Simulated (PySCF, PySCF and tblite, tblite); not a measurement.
# aminodiethylborane (C4H12BN): conformers and averaged spectra, part 2 of 4

PySCF and tblite. Atoms count from 0. The steps go on from the part before.

### 4 Shieldings, conformer 1: mPW1PW91/pcSseg-1 in chloroform

What the job is given:

```
{"job": {"xc": "mPW1PW91", "basis": "pcSseg-1", "solvent": "chloroform", "kind": "nmr", "pop": true}, "charge": 0, "multiplicity": 1}
C      2.189001    -0.963526     0.347661
C      1.623877     0.456341     0.372475
B      0.036243     0.589917     0.234912
N     -0.515811     1.854157     0.349465
C     -0.893296    -0.676577    -0.034771
C     -2.392256    -0.400408    -0.160869
H      1.937323    -1.460187    -0.586351
H      1.780660    -1.552845     1.165411
H      3.273965    -0.953966     0.445299
H      2.096758     1.025451    -0.434098
H      1.950119     0.938861     1.298822
H      0.027377     2.684181     0.518296
H     -1.500471     2.043060     0.269782
H     -0.559210    -1.177971    -0.946967
H     -0.745088    -1.406369     0.765477
H     -2.590979     0.277369    -0.989280
H     -2.943021    -1.322293    -0.342932
H     -2.780349     0.046307     0.752882
```

Log:

```text
coarse grid: 13936 points
cycle   1  E = -239.1220363944  dE =  3.742e-01  |g| = 5.510e-01  |ddm| = 3.473e+00
cycle   2  E = -239.1076796874  dE =  1.436e-02  |g| = 6.170e-01  |ddm| = 9.862e-01
cycle   3  E = -239.2015791495  dE = -9.390e-02  |g| = 3.815e-02  |ddm| = 5.214e-01
cycle   4  E = -239.2017564681  dE = -1.773e-04  |g| = 2.572e-02  |ddm| = 3.942e-02
cycle   5  E = -239.2018996899  dE = -1.432e-04  |g| = 4.267e-03  |ddm| = 1.800e-02
cycle   6  E = -239.2019035109  dE = -3.821e-06  |g| = 9.437e-04  |ddm| = 3.601e-03
final grid: 131496 points
cycle   7  E = -239.2344387819  dE = -5.067e-05  |g| = 7.233e-03  |ddm| = 2.966e-02
cycle   8  E = -239.2344357138  dE =  3.068e-06  |g| = 8.200e-03  |ddm| = 1.204e-02
cycle   9  E = -239.2344519574  dE = -1.624e-05  |g| = 3.422e-04  |ddm| = 6.035e-03
cycle  10  E = -239.2344519703  dE = -1.288e-08  |g| = 2.587e-04  |ddm| = 3.764e-04
cycle  11  E = -239.2344519844  dE = -1.417e-08  |g| = 2.919e-05  |ddm| = 1.761e-04
cycle  12  E = -239.2344519846  dE = -1.870e-10  |g| = 7.534e-06  |ddm| = 2.774e-05
converged SCF energy = -239.2344519846

GIAO shielding tensors (ppm)
atom      isotropic    diamagn.    paramagn.     s11        s22        s33       span
  0 C      174.884     246.985     -72.101    167.819    172.780    184.053     16.234
  1 C      172.185     252.661     -80.476    166.124    168.975    181.456     15.332
  2 B       54.510     191.365    -136.855     19.406     31.006    113.119     93.713
  3 N      161.960     318.218    -156.258     71.799    200.097    213.985    142.186
  4 C      173.099     252.942     -79.843    156.713    180.996    181.589     24.876
  5 C      176.391     246.629     -70.238    170.558    172.302    186.313     15.755
  6 H       30.806      31.457      -0.651     26.492     29.867     36.059      9.566
  7 H       30.875      31.141      -0.266     26.751     29.585     36.290      9.539
  8 H       30.730      28.424       2.305     25.628     28.515     38.045     12.417
  9 H       30.934      32.170      -1.235     25.757     30.700     36.346     10.590
 10 H       30.933      31.923      -0.990     25.645     30.899     36.255     10.609
 11 H       27.744      31.072      -3.327     22.470     25.843     34.920     12.449
 12 H       27.567      32.156      -4.589     21.601     26.982     34.120     12.519
 13 H       30.815      33.674      -2.859     24.994     31.405     36.047     11.053
 14 H       30.819      33.417      -2.598     24.967     31.403     36.086     11.118
 15 H       30.888      30.658       0.230     26.696     29.075     36.893     10.197
 16 H       30.548      28.618       1.930     25.352     28.479     37.813     12.461
 17 H       30.882      30.385       0.497     26.679     29.093     36.874     10.195
```

It took 18 s on 1 thread of INTEL XEON PLATINUM 8581C at 2.10GHz, shared host; peak memory 0.88 GiB.

Key values: HOMO -7.80 eV, LUMO 1.32 eV; dipole 1.75 D.

### 5 Single-point energy, conformer 1: B3LYP/def2-SVP in chloroform

Changed since step 4:

```diff
@@ -1,2 +1,2 @@
-{"job": {"xc": "mPW1PW91", "basis": "pcSseg-1", "solvent": "chloroform", "kind": "nmr", "pop": true}, "charge": 0, "multiplicity": 1}
+{"job": {"xc": "B3LYP", "basis": "def2-SVP", "solvent": "chloroform", "kind": "sp"}, "charge": 0, "multiplicity": 1}
 C      2.189001    -0.963526     0.347661
```

Log:

```text
coarse grid: 13936 points
cycle   1  E = -239.0119251250  dE =  3.169e-01  |g| = 5.950e-01  |ddm| = 4.100e+00
cycle   2  E = -238.9743573400  dE =  3.757e-02  |g| = 7.203e-01  |ddm| = 1.429e+00
cycle   3  E = -239.1074349302  dE = -1.331e-01  |g| = 4.735e-02  |ddm| = 7.639e-01
cycle   4  E = -239.1077367961  dE = -3.019e-04  |g| = 3.159e-02  |ddm| = 6.170e-02
cycle   5  E = -239.1079640443  dE = -2.272e-04  |g| = 4.759e-03  |ddm| = 2.778e-02
cycle   6  E = -239.1079690850  dE = -5.041e-06  |g| = 1.103e-03  |ddm| = 4.974e-03
final grid: 131496 points
cycle   7  E = -239.1496309214  dE = -5.082e-05  |g| = 7.488e-03  |ddm| = 4.016e-02
cycle   8  E = -239.1496248610  dE =  6.060e-06  |g| = 9.023e-03  |ddm| = 1.543e-02
cycle   9  E = -239.1496453376  dE = -2.048e-05  |g| = 4.394e-04  |ddm| = 8.370e-03
cycle  10  E = -239.1496453691  dE = -3.144e-08  |g| = 2.361e-04  |ddm| = 4.985e-04
cycle  11  E = -239.1496453812  dE = -1.217e-08  |g| = 3.523e-05  |ddm| = 2.003e-04
cycle  12  E = -239.1496453815  dE = -2.954e-10  |g| = 1.044e-05  |ddm| = 4.582e-05
converged SCF energy = -239.1496453815
```

It took 6.4 s on 1 thread of INTEL XEON PLATINUM 8581C at 2.10GHz, shared host; peak memory 0.72 GiB.

In short: HOMO -7.42 eV, LUMO 1.30 eV; dipole 1.89 D.

### 6 Shieldings, conformer 2: mPW1PW91/pcSseg-1 in chloroform

What the job is given:

```
{"job": {"xc": "mPW1PW91", "basis": "pcSseg-1", "solvent": "chloroform", "kind": "nmr", "pop": false}, "charge": 0, "multiplicity": 1}
C      1.856346     0.951959    -0.376816
C      1.181539    -0.395364    -0.663664
B      0.026056    -0.724241     0.390528
N      0.386174    -1.126774     1.663901
C     -1.519581    -0.592472     0.016611
C     -1.905396     0.807595    -0.471984
H      1.130352     1.759571    -0.433907
H      2.649005     1.152953    -1.096236
H      2.291288     0.960187     0.620599
H      1.952415    -1.170402    -0.637355
H      0.800089    -0.373345    -1.685916
H      1.341113    -1.236165     1.963479
H     -0.275344    -1.332993     2.393979
H     -1.761589    -1.302873    -0.778874
H     -2.160235    -0.849887     0.864276
H     -1.715762     1.546877     0.303662
H     -1.323821     1.078570    -1.349521
H     -2.961408     0.853122    -0.734419
```

Log:

```text
coarse grid: 13936 points
cycle   1  E = -239.1218329888  dE =  3.645e-01  |g| = 5.450e-01  |ddm| = 3.466e+00
cycle   2  E = -239.1066478334  dE =  1.519e-02  |g| = 6.138e-01  |ddm| = 9.836e-01
cycle   3  E = -239.1998916123  dE = -9.324e-02  |g| = 3.454e-02  |ddm| = 5.178e-01
cycle   4  E = -239.2000532371  dE = -1.616e-04  |g| = 2.181e-02  |ddm| = 3.660e-02
cycle   5  E = -239.2001530661  dE = -9.983e-05  |g| = 5.570e-03  |ddm| = 1.659e-02
cycle   6  E = -239.2001597738  dE = -6.708e-06  |g| = 7.853e-04  |ddm| = 4.361e-03
final grid: 131496 points
cycle   7  E = -239.2329259164  dE = -4.407e-05  |g| = 7.201e-03  |ddm| = 2.360e-02
cycle   8  E = -239.2329223152  dE =  3.601e-06  |g| = 8.316e-03  |ddm| = 1.190e-02
cycle   9  E = -239.2329389084  dE = -1.659e-05  |g| = 3.284e-04  |ddm| = 6.013e-03
cycle  10  E = -239.2329389220  dE = -1.366e-08  |g| = 2.335e-04  |ddm| = 3.562e-04
cycle  11  E = -239.2329389336  dE = -1.153e-08  |g| = 3.387e-05  |ddm| = 1.660e-04
cycle  12  E = -239.2329389338  dE = -2.689e-10  |g| = 5.272e-06  |ddm| = 3.492e-05
converged SCF energy = -239.2329389338

GIAO shielding tensors (ppm)
atom      isotropic    diamagn.    paramagn.     s11        s22        s33       span
  0 C      172.744     247.577     -74.834    161.443    171.810    184.978     23.535
  1 C      172.636     251.118     -78.482    166.614    174.459    176.834     10.220
  2 B       55.748     191.666    -135.918     22.898     28.889    115.457     92.559
  3 N      158.686     317.813    -159.127     71.542    198.301    206.216    134.674
  4 C      167.346     250.695     -83.348    160.701    163.864    177.475     16.773
  5 C      174.885     248.182     -73.297    169.224    171.282    184.149     14.925
  6 H       30.833      31.692      -0.859     25.946     30.650     35.904      9.958
  7 H       30.505      28.932       1.572     25.995     27.608     37.910     11.915
  8 H       30.952      30.967      -0.015     26.349     29.877     36.630     10.280
  9 H       31.119      31.861      -0.743     27.638     28.729     36.989      9.351
 10 H       30.876      33.116      -2.240     27.591     29.490     35.547      7.956
 11 H       27.748      31.396      -3.648     22.372     25.913     34.959     12.587
 12 H       27.537      31.163      -3.626     22.464     25.164     34.984     12.520
 13 H       30.927      31.534      -0.607     27.631     28.656     36.495      8.864
 14 H       31.133      32.212      -1.079     26.854     30.281     36.264      9.410
 15 H       31.008      31.361      -0.353     27.153     29.240     36.631      9.478
 16 H       30.572      31.896      -1.324     26.067     30.223     35.425      9.358
 17 H       30.498      28.893       1.605     25.747     27.885     37.862     12.115
```

Wall time 15 s (1 thread of INTEL XEON PLATINUM 8581C at 2.10GHz, shared host); peak memory 0.93 GiB.

Key values: HOMO -7.75 eV, LUMO 0.94 eV; dipole 1.81 D.

### 7 Single-point energy, conformer 2: B3LYP/def2-SVP in chloroform

Changed since step 6:

```diff
@@ -1,2 +1,2 @@
-{"job": {"xc": "mPW1PW91", "basis": "pcSseg-1", "solvent": "chloroform", "kind": "nmr", "pop": false}, "charge": 0, "multiplicity": 1}
+{"job": {"xc": "B3LYP", "basis": "def2-SVP", "solvent": "chloroform", "kind": "sp"}, "charge": 0, "multiplicity": 1}
 C      1.856346     0.951959    -0.376816
```

Log:

```text
coarse grid: 13936 points
cycle   1  E = -239.0122926611  dE =  3.066e-01  |g| = 5.886e-01  |ddm| = 4.077e+00
cycle   2  E = -238.9744824794  dE =  3.781e-02  |g| = 7.154e-01  |ddm| = 1.391e+00
cycle   3  E = -239.1061571144  dE = -1.317e-01  |g| = 4.225e-02  |ddm| = 7.410e-01
cycle   4  E = -239.1064001202  dE = -2.430e-04  |g| = 2.847e-02  |ddm| = 5.715e-02
cycle   5  E = -239.1065813215  dE = -1.812e-04  |g| = 5.991e-03  |ddm| = 2.635e-02
cycle   6  E = -239.1065896104  dE = -8.289e-06  |g| = 9.368e-04  |ddm| = 5.702e-03
final grid: 131496 points
cycle   7  E = -239.1486111850  dE = -4.388e-05  |g| = 7.562e-03  |ddm| = 3.025e-02
cycle   8  E = -239.1486042688  dE =  6.916e-06  |g| = 9.292e-03  |ddm| = 1.534e-02
cycle   9  E = -239.1486258064  dE = -2.154e-05  |g| = 4.584e-04  |ddm| = 8.329e-03
cycle  10  E = -239.1486258425  dE = -3.610e-08  |g| = 2.290e-04  |ddm| = 5.114e-04
cycle  11  E = -239.1486258541  dE = -1.154e-08  |g| = 3.717e-05  |ddm| = 1.989e-04
cycle  12  E = -239.1486258544  dE = -3.363e-10  |g| = 9.647e-06  |ddm| = 4.539e-05
converged SCF energy = -239.1486258544
```

Wall time 6.8 s (1 thread of INTEL XEON PLATINUM 8581C at 2.10GHz, shared host); peak memory 0.72 GiB.

Key values: HOMO -7.38 eV, LUMO 0.94 eV; dipole 1.94 D.

### 8 Shieldings, conformer 3: mPW1PW91/pcSseg-1 in chloroform

What the job is given:

```
{"job": {"xc": "mPW1PW91", "basis": "pcSseg-1", "solvent": "chloroform", "kind": "nmr", "pop": false}, "charge": 0, "multiplicity": 1}
C      1.992322    -0.399934    -0.662365
C      1.127554    -0.584038     0.588544
B     -0.085783     0.447843     0.696220
N     -0.245321     1.174673     1.862745
C     -1.125016     0.660584    -0.496844
C     -1.791726    -0.636168    -0.967582
H      2.802604    -1.127421    -0.687209
H      2.429406     0.596517    -0.678100
H      1.396802    -0.522807    -1.563367
H      1.776847    -0.518589     1.465946
H      0.732996    -1.603778     0.578753
H      0.372394     1.102340     2.654576
H     -0.992050     1.833147     2.012830
H     -1.910950     1.365879    -0.212813
H     -0.611609     1.106224    -1.353005
H     -1.046951    -1.344665    -1.320613
H     -2.339058    -1.099976    -0.149473
H     -2.491219    -0.443513    -1.779901
```

Log:

```text
coarse grid: 13936 points
cycle   1  E = -239.1228142815  dE =  3.663e-01  |g| = 5.454e-01  |ddm| = 3.460e+00
cycle   2  E = -239.1078701899  dE =  1.494e-02  |g| = 6.132e-01  |ddm| = 9.844e-01
cycle   3  E = -239.2011762022  dE = -9.331e-02  |g| = 3.279e-02  |ddm| = 5.185e-01
cycle   4  E = -239.2013126317  dE = -1.364e-04  |g| = 2.144e-02  |ddm| = 3.367e-02
cycle   5  E = -239.2014087526  dE = -9.612e-05  |g| = 5.441e-03  |ddm| = 1.608e-02
cycle   6  E = -239.2014151138  dE = -6.361e-06  |g| = 8.892e-04  |ddm| = 4.280e-03
final grid: 131496 points
cycle   7  E = -239.2342127603  dE = -4.535e-05  |g| = 7.283e-03  |ddm| = 2.414e-02
cycle   8  E = -239.2342091719  dE =  3.588e-06  |g| = 8.367e-03  |ddm| = 1.195e-02
cycle   9  E = -239.2342259890  dE = -1.682e-05  |g| = 3.002e-04  |ddm| = 6.076e-03
cycle  10  E = -239.2342259978  dE = -8.809e-09  |g| = 2.390e-04  |ddm| = 3.246e-04
cycle  11  E = -239.2342260099  dE = -1.207e-08  |g| = 2.968e-05  |ddm| = 1.617e-04
cycle  12  E = -239.2342260101  dE = -2.053e-10  |g| = 4.223e-06  |ddm| = 3.065e-05
converged SCF energy = -239.2342260101

GIAO shielding tensors (ppm)
atom      isotropic    diamagn.    paramagn.     s11        s22        s33       span
  0 C      174.508     247.760     -73.252    166.696    171.904    184.923     18.227
  1 C      170.980     251.434     -80.454    163.124    170.361    179.455     16.330
  2 B       55.655     192.143    -136.488     23.194     29.923    113.849     90.656
  3 N      157.099     316.811    -159.712     75.102    188.702    207.493    132.391
  4 C      170.975     251.414     -80.438    163.043    170.709    179.173     16.130
  5 C      174.495     247.816     -73.321    166.894    171.535    185.055     18.160
  6 H       30.565      29.004       1.561     25.855     27.907     37.933     12.078
  7 H       31.034      30.548       0.486     26.972     28.934     37.197     10.226
  8 H       30.657      31.796      -1.140     25.726     30.688     35.556      9.830
  9 H       31.211      32.591      -1.380     26.584     30.565     36.485      9.901
 10 H       30.796      32.715      -1.919     28.173     28.640     35.575      7.402
 11 H       27.660      30.908      -3.248     22.397     25.249     35.334     12.937
 12 H       27.657      30.913      -3.257     22.390     25.239     35.342     12.952
 13 H       31.223      32.593      -1.370     26.684     30.463     36.522      9.837
 14 H       30.784      32.750      -1.966     28.047     28.770     35.536      7.489
 15 H       30.673      31.811      -1.138     25.728     30.708     35.584      9.856
 16 H       31.046      30.547       0.499     26.934     28.999     37.205     10.272
 17 H       30.559      29.010       1.549     25.879     27.864     37.934     12.055
```

Run time: 16 s. Hardware: 1 thread of INTEL XEON PLATINUM 8581C at 2.10GHz, shared host; peak memory 0.93 GiB.

This run: HOMO -7.81 eV, LUMO 1.13 eV; dipole 1.82 D.

### 9 Single-point energy, conformer 3: B3LYP/def2-SVP in chloroform

Changed since step 8:

```diff
@@ -1,2 +1,2 @@
-{"job": {"xc": "mPW1PW91", "basis": "pcSseg-1", "solvent": "chloroform", "kind": "nmr", "pop": false}, "charge": 0, "multiplicity": 1}
+{"job": {"xc": "B3LYP", "basis": "def2-SVP", "solvent": "chloroform", "kind": "sp"}, "charge": 0, "multiplicity": 1}
 C      1.992322    -0.399934    -0.662365
```

Log:

```text
coarse grid: 13936 points
cycle   1  E = -239.0129839170  dE =  3.087e-01  |g| = 5.893e-01  |ddm| = 4.077e+00
cycle   2  E = -238.9755070923  dE =  3.748e-02  |g| = 7.148e-01  |ddm| = 1.387e+00
cycle   3  E = -239.1072348171  dE = -1.317e-01  |g| = 4.041e-02  |ddm| = 7.367e-01
cycle   4  E = -239.1074365582  dE = -2.017e-04  |g| = 2.838e-02  |ddm| = 5.412e-02
cycle   5  E = -239.1076165921  dE = -1.800e-04  |g| = 5.866e-03  |ddm| = 2.597e-02
cycle   6  E = -239.1076244373  dE = -7.845e-06  |g| = 1.035e-03  |ddm| = 5.610e-03
final grid: 131496 points
cycle   7  E = -239.1496448389  dE = -4.671e-05  |g| = 7.683e-03  |ddm| = 3.151e-02
cycle   8  E = -239.1496379356  dE =  6.903e-06  |g| = 9.375e-03  |ddm| = 1.551e-02
cycle   9  E = -239.1496599202  dE = -2.198e-05  |g| = 4.280e-04  |ddm| = 8.430e-03
cycle  10  E = -239.1496599486  dE = -2.837e-08  |g| = 2.408e-04  |ddm| = 4.883e-04
cycle  11  E = -239.1496599613  dE = -1.270e-08  |g| = 3.762e-05  |ddm| = 2.026e-04
cycle  12  E = -239.1496599616  dE = -3.454e-10  |g| = 1.002e-05  |ddm| = 4.833e-05
converged SCF energy = -239.1496599616
```

Run time: 6.8 s. Hardware: 1 thread of INTEL XEON PLATINUM 8581C at 2.10GHz, shared host; peak memory 0.73 GiB.

Key values: HOMO -7.42 eV, LUMO 1.14 eV; dipole 1.96 D.

### 10 Shieldings, conformer 4: mPW1PW91/pcSseg-1 in chloroform

What the job is given:

```
{"job": {"xc": "mPW1PW91", "basis": "pcSseg-1", "solvent": "chloroform", "kind": "nmr", "pop": false}, "charge": 0, "multiplicity": 1}
C     -2.270674     0.494672    -0.310228
C     -1.186536    -0.579322    -0.465738
B      0.043478    -0.318247     0.517937
N      0.129362    -1.035246     1.697146
C      1.171599     0.756762     0.171143
C      2.175238     0.216449    -0.855207
H     -1.866280     1.478740    -0.535094
H     -2.648992     0.510025     0.709913
H     -3.106405     0.306271    -0.982365
H     -0.861470    -0.578889    -1.508160
H     -1.645006    -1.554532    -0.282386
H      0.865308    -0.911882     2.373029
H     -0.537731    -1.736913     1.973668
H      0.727534     1.665051    -0.241693
H      1.726089     1.057771     1.063879
H      2.931422     0.963183    -1.092652
H      2.677653    -0.668106    -0.468892
H      1.666651    -0.059469    -1.775954
```

Log:

```text
coarse grid: 13936 points
cycle   1  E = -239.1233040284  dE =  3.628e-01  |g| = 5.435e-01  |ddm| = 3.475e+00
cycle   2  E = -239.1091251500  dE =  1.418e-02  |g| = 6.090e-01  |ddm| = 9.786e-01
cycle   3  E = -239.2011349889  dE = -9.201e-02  |g| = 3.300e-02  |ddm| = 5.129e-01
cycle   4  E = -239.2012611973  dE = -1.262e-04  |g| = 2.290e-02  |ddm| = 3.485e-02
cycle   5  E = -239.2013732438  dE = -1.120e-04  |g| = 4.788e-03  |ddm| = 1.655e-02
cycle   6  E = -239.2013780980  dE = -4.854e-06  |g| = 9.008e-04  |ddm| = 3.729e-03
final grid: 131496 points
cycle   7  E = -239.2334203080  dE = -3.982e-05  |g| = 7.173e-03  |ddm| = 2.188e-02
cycle   8  E = -239.2334167967  dE =  3.511e-06  |g| = 8.262e-03  |ddm| = 1.156e-02
cycle   9  E = -239.2334330780  dE = -1.628e-05  |g| = 3.426e-04  |ddm| = 5.925e-03
cycle  10  E = -239.2334330929  dE = -1.491e-08  |g| = 2.364e-04  |ddm| = 3.533e-04
cycle  11  E = -239.2334331048  dE = -1.192e-08  |g| = 2.169e-05  |ddm| = 1.564e-04
cycle  12  E = -239.2334331049  dE = -1.108e-10  |g| = 4.284e-06  |ddm| = 2.283e-05
converged SCF energy = -239.2334331049

GIAO shielding tensors (ppm)
atom      isotropic    diamagn.    paramagn.     s11        s22        s33       span
  0 C      173.912     247.241     -73.329    166.145    169.760    185.832     19.687
  1 C      171.771     251.198     -79.426    165.766    172.633    176.915     11.148
  2 B       55.846     192.841    -136.995     23.428     28.755    115.356     91.928
  3 N      158.861     317.759    -158.898     75.983    193.571    207.030    131.047
  4 C      171.623     251.181     -79.558    165.619    172.260    176.990     11.370
  5 C      174.004     247.244     -73.240    166.627    169.569    185.816     19.190
  6 H       30.777      31.143      -0.366     25.934     30.219     36.177     10.243
  7 H       31.070      30.105       0.965     26.505     29.568     37.136     10.631
  8 H       30.494      28.622       1.871     25.937     27.717     37.826     11.889
  9 H       30.815      33.197      -2.382     27.213     29.502     35.729      8.516
 10 H       31.274      32.757      -1.483     27.344     29.776     36.702      9.358
 11 H       27.666      31.369      -3.703     22.468     25.286     35.244     12.775
 12 H       27.670      31.371      -3.701     22.465     25.314     35.232     12.766
 13 H       30.816      33.177      -2.361     27.240     29.481     35.728      8.488
 14 H       31.268      32.745      -1.478     27.299     29.833     36.671      9.373
 15 H       30.494      28.626       1.868     25.937     27.724     37.822     11.885
 16 H       31.066      30.080       0.986     26.519     29.501     37.179     10.660
 17 H       30.768      31.163      -0.395     25.906     30.265     36.134     10.228
```

Wall time 14 s (1 thread of INTEL XEON PLATINUM 8581C at 2.10GHz, shared host); peak memory 0.93 GiB.

Key values: HOMO -7.78 eV, LUMO 1.04 eV; dipole 1.80 D.

(Continued in part 3 of 4.)

Hardware used for the timed runs behind this: one thread of Intel Xeon Platinum 8581C. The machines were shared with other jobs.
